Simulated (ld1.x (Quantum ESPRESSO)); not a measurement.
**Pseudopotential generation for K: ultrasoft, PBE**

Do these settings give a usable potential? It is generated, then checked for transferability, scattering, ghosts and hardness.

Method: ld1.x (Quantum ESPRESSO) 7.5, PBE, scalar-relativistic.

**1. The design**

The settings as typed:

* element: potassium (K, Z = 19)
* type: ultrasoft
* frozen core: [Ne]
* valence charge: 9
* reference configuration: 3s2 3p6 4s1 4p0
* partial waves: 3s (bound): rcut 1.90, rcutus 2.45 bohr; 4s (bound): rcut 1.90, rcutus 2.45 bohr; 3p (bound): rcut 2.00, rcutus 2.70 bohr; 4p (bound, empty): rcut 2.00, rcutus 2.70 bohr; 3d channel at 0.45 Ry: rcut 2.25, rcutus 2.50 bohr
* local potential: all-electron potential smoothed inside 1.95 bohr (lloc = -1)
* core correction: Bessel-smoothed model core, default radius (core density twice the valence density)
* augmentation charge: PSQ, inside the norm-conserving radii

An earlier all-electron run gives the scale for the radii.

All-electron outer shells of the reference configuration (PBE, scalar-relativistic, ld1.x):

```tsv
shell	level (eV)	outermost node (bohr)	outermost maximum (bohr)
2s	-353.41	0.11	0.32
2p	-280.12	–	0.26
3s	-35.34	0.48	1.08
3p	-18.81	0.45	1.15
4s	-2.32	1.59	4.18
4p	-0.80	1.88	5.71
```

**2. Generation**

Input file K.in:

```
 &input
   title='K', zed=19., rel=1, dft='PBE', iswitch=3,
   config='[Ar] 3d-2 4s1 4p0',
   nld=3, rlderiv=2.95, eminld=-5.0, emaxld=5.0, deld=0.02
 /
 &inputp
   pseudotype=3, tm=.true., lloc=-1, rcloc=1.95,
   nlcc=.true., new_core_ps=.true.,
   which_augfun='PSQ', rmatch_augfun_nc=.true.,
   file_pseudopw='K.UPF', file_wfcaegen='ae.wfc', file_wfcncgen='nc.wfc', file_beta='beta', file_chi='chi', file_wfcusgen='us.wfc'
 /
5
3S  1  0   2.00   0.00  1.90  2.45  0.0
4S  2  0   1.00   0.00  1.90  2.45  0.0
3P  2  1   6.00   0.00  2.00  2.70  0.0
4P  3  1   0.00   0.00  2.00  2.70  0.0
3D  3  2  -2.00   0.45  2.25  2.50  0.0
 &test
   configts(1)='3s2 3p6 4s1 4p0'
 /
```

Run with:

```console
$ ld1.x < K.in > K.out
```

The output, K.out (without the banner and most projector matrices):

```text
     Program LD1 v.7.5

     !!!!!!!!!!!!!!!!!!! WARNING !!!!!!!!!!!!!!!!!!!!!!!
     Message from routine ld1_readin:
     US requires at least two energies per channel 3D
     !!!!!!!!!!!!!!!!!!!!!!!!!!!!!!!!!!!!!!!!!!!!!!!!!!!
     --------------------------- All-electron run ----------------------------

     K
     scalar relativistic calculation

     atomic number is 19.00
     dft =PBE   lsd =0 sic =0 latt =0  beta=0.20 tr2=1.0E-14
     Exchange-correlation= PBE
                           (   1   4   3   4   0   0   0)
     mesh =1165 r(mesh) = 100.03909 a.u. xmin = -7.00 dx = 0.01250
     1 Ry =  13.60569312 eV, c = 137.03599908

     n l     nl                  e(Ry)          e(Ha)          e(eV)
     1 0     1S 1( 2.00)      -258.8808      -129.4404     -3522.2524
     2 0     2S 1( 2.00)       -25.9748       -12.9874      -353.4056
     2 1     2P 1( 6.00)       -20.5884       -10.2942      -280.1191
     3 0     3S 1( 2.00)        -2.5976        -1.2988       -35.3428
     3 1     3P 1( 6.00)        -1.3828        -0.6914       -18.8133
     4 0     4S 1( 1.00)        -0.1704        -0.0852        -2.3190
     4 1     4P 1( 0.00)        -0.0591        -0.0296        -0.8045

     final scf error:  5.6E-15 reached in  24 iterations

     Etot =   -1204.175386 Ry,    -602.087693 Ha,  -16383.640768 eV

     Ekin =    1211.394882 Ry,     605.697441 Ha,   16481.867017 eV
     Encl =   -2865.721864 Ry,   -1432.860932 Ha,  -38990.132255 eV
     Eh   =     516.863059 Ry,     258.431529 Ha,    7032.280166 eV
     Exc  =     -66.711463 Ry,     -33.355732 Ha,    -907.655696 eV

     normalization and overlap integrals

     s(1S/1S) =  1.000000  <r> =   0.0811  <r2> =    0.0088  r(max) =   0.0533
     s(2S/2S) =  1.000000  <r> =   0.3876  <r2> =    0.1781  r(max) =   0.3184
     s(2P/2P) =  1.000000  <r> =   0.3506  <r2> =    0.1524  r(max) =   0.2640
     s(3S/3S) =  1.000000  <r> =   1.2687  <r2> =    1.8646  r(max) =   1.0839
     s(3P/3P) =  1.000000  <r> =   1.4349  <r2> =    2.4503  r(max) =   1.1538
     s(4S/4S) =  1.000000  <r> =   5.0068  <r2> =   29.0044  r(max) =   4.1810
     s(4P/4P) =  1.000000  <r> =   7.1301  <r2> =   59.2675  r(max) =   5.7148

     ------------------------ End of All-electron run ------------------------

     --------------------- Generating US pseudopotential ---------------------

      Generating local potential from pseudized AE potential:
      Matching radius rcloc =   1.9500

      Local pseudo, rcloc= 1.926 Estimated cut-off energy=     6.70 Ry

      Computing core charge for nlcc:

       r > 0.66 : true rho core
      Core charge pseudized with two Bessel functions
      Integrated core pseudo-charge :   5.67
      Wfc-us  3S rcutus= 2.473  Estimated cut-off energy=     9.12 Ry
      Wfc-us  4S rcutus= 2.473  Estimated cut-off energy=    18.87 Ry
      Wfc-us  3P rcutus= 2.733  Estimated cut-off energy=    11.44 Ry
      Wfc-us  4P rcutus= 2.733  Estimated cut-off energy=    21.74 Ry
      Wfc-us  3D rcutus= 2.473  Estimated cut-off energy=    19.55 Ry

     Q pseudized with Bessel functions
     Expected ecutrho=      93.0634 due to l1=  2   l2=  2

     ------------------- End of pseudopotential generation -------------------

     [... the all-electron block is printed once more ...]


     Computing logarithmic derivative in   2.96486
     Computing logarithmic derivative in   2.96486
     Computing the partial wave expansion
     R is outside the sphere for l=    0 j= 0.00
     R is outside the sphere for l=    0 j= 0.00
     R is outside the sphere for l=    1 j= 0.00
     R is outside the sphere for l=    1 j= 0.00
     R is outside the sphere for l=    2 j= 0.00

     ---------------------- Testing the pseudopotential ----------------------

     K
     scalar relativistic calculation

     atomic number is 19.00   valence charge is  9.00
     dft =PBE   lsd =0 sic =0 latt =0  beta=0.20 tr2=1.0E-14
     mesh =1165 r(mesh) = 100.03909 xmin = -7.00 dx = 0.01250

     n l     nl             e AE (Ry)        e PS (Ry)    De AE-PS (Ry)
     1 0     3S   1( 2.00)       -2.59765       -2.59764       -0.00001
     2 1     3P   1( 6.00)       -1.38276       -1.38275       -0.00001
     2 0     4S   1( 1.00)       -0.17044       -0.17044       -0.00000
     3 1     4P   1( 0.00)       -0.05913       -0.05913        0.00000

     eps = 2.0E-16  iter =  4

     Etot =   -1204.175386 Ry,    -602.087693 Ha,  -16383.640768 eV
     Etotps =   -74.692185 Ry,     -37.346093 Ha,   -1016.238954 eV

     Ekin =       8.796028 Ry,       4.398014 Ha,     119.676064 eV
     Encl =    -112.454192 Ry,     -56.227096 Ha,   -1530.017228 eV
     Ehrt =      46.031761 Ry,      23.015881 Ha,     626.294016 eV
     Ecxc =     -27.170406 Ry,     -13.585203 Ha,    -369.672201 eV
     (Ecc =     -17.151194 Ry,      -8.575597 Ha,    -233.353889 eV)
     Epseu=      10.104623 Ry,       5.052311 Ha,     137.480394 eV

     ---------------------- End of pseudopotential test ----------------------
```

Run time: 0.94 s. Hardware: 1 thread of Neoverse-V2, shared host. (Generation and the later configuration tests together.)

Partial waves on a coarse radial grid (AE all-electron, PS pseudo):

```
r (bohr)    3p AE   3p PS
   0.135  -0.3613  0.0115
   0.270  -0.3920  0.0449
   0.405  -0.1166  0.0976
   0.540   0.2215  0.1653
   0.675   0.5075  0.2427
   0.810   0.7099  0.3235
   0.945   0.8305  0.4019
   1.080   0.8834  0.4719
   1.215   0.8868  0.5291
   1.350   0.8565  0.5698
   1.485   0.8056  0.5922
   1.620   0.7433  0.5962
   1.755   0.6761  0.5830
   1.890   0.6084  0.5552
   2.025   0.5429  0.5164
   2.160   0.4815  0.4705
   2.295   0.4248  0.4215
   2.430   0.3733  0.3728
   2.565   0.3270  0.3270
   2.700   0.2857  0.2857
   2.835   0.2490  0.2490
   2.970   0.2166  0.2166
   3.105   0.1882  0.1882
   3.240   0.1632  0.1632
   3.375   0.1414  0.1414
   3.510   0.1223  0.1223
```

**3. Testing the new file in other configurations**

Input file K.test.in:

```
 &input
   title='K', zed=19., rel=1, dft='PBE', iswitch=2,
   config='[Ar] 3d-2 4s1 4p0'
 /
 &test
   file_pseudo='K.UPF', nconf=6,
   configts(1)='3s2 3p6 4s1 4p0',
   configts(2)='3s2 3p6 4s0 4p0',
   configts(3)='3s2 3p6 4s0.5 4p0',
   configts(4)='3s2 3p6 4s0 4p1',
   configts(5)='3s2 3p5 4s1 4p0',
   configts(6)='3s1 3p6 4s1 4p0'
 /
```

Run with:

```console
$ ld1.x < K.test.in > K.test.out
```

K.test.out, the pseudopotential blocks:

```text
     ---------------------- Testing the pseudopotential ----------------------

     K
     scalar relativistic calculation

     atomic number is 19.00   valence charge is  9.00
     dft =PBE   lsd =0 sic =0 latt =0  beta=0.20 tr2=1.0E-14
     mesh =1165 r(mesh) = 100.03909 xmin = -7.00 dx = 0.01250

     n l     nl             e AE (Ry)        e PS (Ry)    De AE-PS (Ry)
     1 0     3S   1( 2.00)       -2.59765       -2.59764       -0.00001
     2 1     3P   1( 6.00)       -1.38276       -1.38275       -0.00001
     2 0     4S   1( 1.00)       -0.17044       -0.17044       -0.00000
     3 1     4P   1( 0.00)       -0.05913       -0.05913        0.00000

     eps = 2.0E-16  iter =  4

     Etot =   -1204.175386 Ry,    -602.087693 Ha,  -16383.640768 eV
     Etotps =   -74.692185 Ry,     -37.346093 Ha,   -1016.238954 eV

     Ekin =       8.796028 Ry,       4.398014 Ha,     119.676064 eV
     Encl =    -112.454192 Ry,     -56.227096 Ha,   -1530.017228 eV
     Ehrt =      46.031761 Ry,      23.015881 Ha,     626.294016 eV
     Ecxc =     -27.170406 Ry,     -13.585203 Ha,    -369.672201 eV
     (Ecc =     -17.151194 Ry,      -8.575597 Ha,    -233.353889 eV)
     Epseu=      10.104623 Ry,       5.052311 Ha,     137.480394 eV

     ---------------------- End of pseudopotential test ----------------------

     ---------------------- Testing the pseudopotential ----------------------

     K
     [...]
     n l     nl             e AE (Ry)        e PS (Ry)    De AE-PS (Ry)
     1 0     3S   1( 2.00)       -3.04669       -3.06776        0.02108  !
     2 1     3P   1( 6.00)       -1.82895       -1.84673        0.01778  !
     2 0     4S   1( 0.00)       -0.45678       -0.45905        0.00226
     3 1     4P   1( 0.00)       -0.27572       -0.32401        0.04829  !

     eps = 4.9E-15  iter = 12

     Etot =   -1203.858303 Ry,    -601.929152 Ha,  -16379.326636 eV
     Etotps =   -74.374484 Ry,     -37.187242 Ha,   -1011.916401 eV
     dEtot_ae =       0.317083 Ry
     dEtot_ps =       0.317702 Ry,   Delta E=      -0.000619 Ry

     [...]
     ---------------------- End of pseudopotential test ----------------------

     ---------------------- Testing the pseudopotential ----------------------

     K
     [...]
     n l     nl             e AE (Ry)        e PS (Ry)    De AE-PS (Ry)
     1 0     3S   1( 2.00)       -2.80496       -2.81117        0.00621  !
     2 1     3P   1( 6.00)       -1.58916       -1.59439        0.00523  !
     2 0     4S   1( 0.50)       -0.31483       -0.31521        0.00037
     3 1     4P   1( 0.00)       -0.17550       -0.17765        0.00215

     eps = 3.0E-15  iter =  7

     Etot =   -1204.054743 Ry,    -602.027371 Ha,  -16381.999332 eV
     Etotps =   -74.571477 Ry,     -37.285739 Ha,   -1014.596637 eV
     dEtot_ae =       0.120643 Ry
     dEtot_ps =       0.120708 Ry,   Delta E=      -0.000065 Ry

     [...]
     ---------------------- End of pseudopotential test ----------------------

     ---------------------- Testing the pseudopotential ----------------------

     K
     [...]
     n l     nl             e AE (Ry)        e PS (Ry)    De AE-PS (Ry)
     1 0     3S   1( 2.00)       -2.70644       -2.72776        0.02132  !
     2 1     3P   1( 6.00)       -1.48995       -1.50525        0.01531  !
     2 0     4S   1( 0.00)       -0.21941       -0.21954        0.00013
     3 1     4P   1( 1.00)       -0.10196       -0.09915       -0.00281

     eps = 9.6E-15  iter = 21

     Etot =   -1204.061261 Ry,    -602.030630 Ha,  -16382.088016 eV
     Etotps =   -74.575955 Ry,     -37.287977 Ha,   -1014.657555 eV
     dEtot_ae =       0.114125 Ry
     dEtot_ps =       0.116231 Ry,   Delta E=      -0.002106 Ry

     [...]
     ---------------------- End of pseudopotential test ----------------------
```

2 tests gave no usable energy difference (3s2 3p5 4s1 4p0; 3s1 3p6 4s1 4p0); the test run stopped with "negative rho".

Excitation and ionisation energies from 3s2 3p6 4s1 4p0, with the error of the potential.

| valence configuration | charge | ΔE all-electron (eV) | error AE − PS (meV) |
| --- | --- | --- | --- |
| 3s2 3p6 4s0 4p0 | +1 | 4.314 | -8.4 |
| 3s2 3p6 4s0.5 4p0 | +0.5 | 1.641 | -0.9 |
| 3s2 3p6 4s0 4p1 | 0 | 1.553 | -29 |

**4. Logarithmic derivatives**

Taken from the files of the generation run. The phase is arctan(r·u′/u) with u = r·R, unwrapped, with energies in Ry. A pole is an energy at which the radial function vanishes at the test radius. The pseudo phase is shifted by a multiple of π to meet the all-electron one at the reference energy. Levels narrower than the energy grid can be missing from the poles. Left out: s, p, where the overlap operator is not positive , so their phases aren't trusted. The last column is the largest difference on the grid between −1 and +1 Ry.

```tsv
channel	radius (bohr)	reference (Ry)	poles AE	poles PS	window around the reference with phases within 0.05 rad (Ry)	largest difference near zero (rad)
d	2.96	0.45	0.66, 4.33	0.67	0.2 to 1.1	0.081
```

Phases (rad) along the scan:

```csv
E (Ry),d AE,d PS
-5.00,1.422,1.423
-4.48,1.414,1.415
-3.96,1.404,1.405
-3.44,1.392,1.394
-2.92,1.377,1.380
-2.40,1.358,1.362
-1.88,1.332,1.337
-1.36,1.291,1.300
-0.84,1.218,1.234
-0.32,1.018,1.055
0.20,-0.657,-0.598
0.72,-1.607,-1.597
1.24,-1.839,-1.777
1.76,-2.217,-1.937
2.28,-3.628,-2.240
2.80,-4.375,-3.123
3.32,-4.566,-4.072
3.84,-4.656,-4.389
4.36,-4.715,-4.522
4.88,-4.765,-4.595
```

**5. Cutoff and ghost test in a Bessel basis**

A separate test, outside the generator: the pseudo-atom's Hamiltonian at the reference potential is diagonalised in spherical Bessel functions j_l(qr) that vanish at 20 bohr, with q² up to the cutoff.

No cutoffs are read. The overlap operator is not positive in s, p (lowest eigenvalue -9.523), so the test is not defined there. The ghost test is not conclusive.

**6. Outcome**

| quantity | value |
| --- | --- |
| cutoffs | not determined |
| bound ghosts | not determined |
| largest test error (AE − PS) | -29 meV, for 3s2 3p6 4s0 4p1 (2 tests unsolved) |
| largest phase difference near zero energy, channels read | 0.081 rad |
| lowest eigenvalue of the overlap (Bessel basis) | -9.523 (p) |
| density cutoff estimated by the generator | 93 Ry |

The overlap operator is not positive definite in s, p, so a plane-wave run would break down once the basis is large enough. The worst unpolarised test, 3s2 3p6 4s0 4p1, is off by 29 meV on 1.6 eV; by total energies transferability rates as fair where solved. The test run broke off, so later configurations gave nothing; the verdict rests on few tests. No cutoffs are read. Ghosts could not be judged. Near zero energy the largest phase difference among the channels read is 0.08 rad, in the d channel. All of this concerns the isolated atom, not yet a solid.
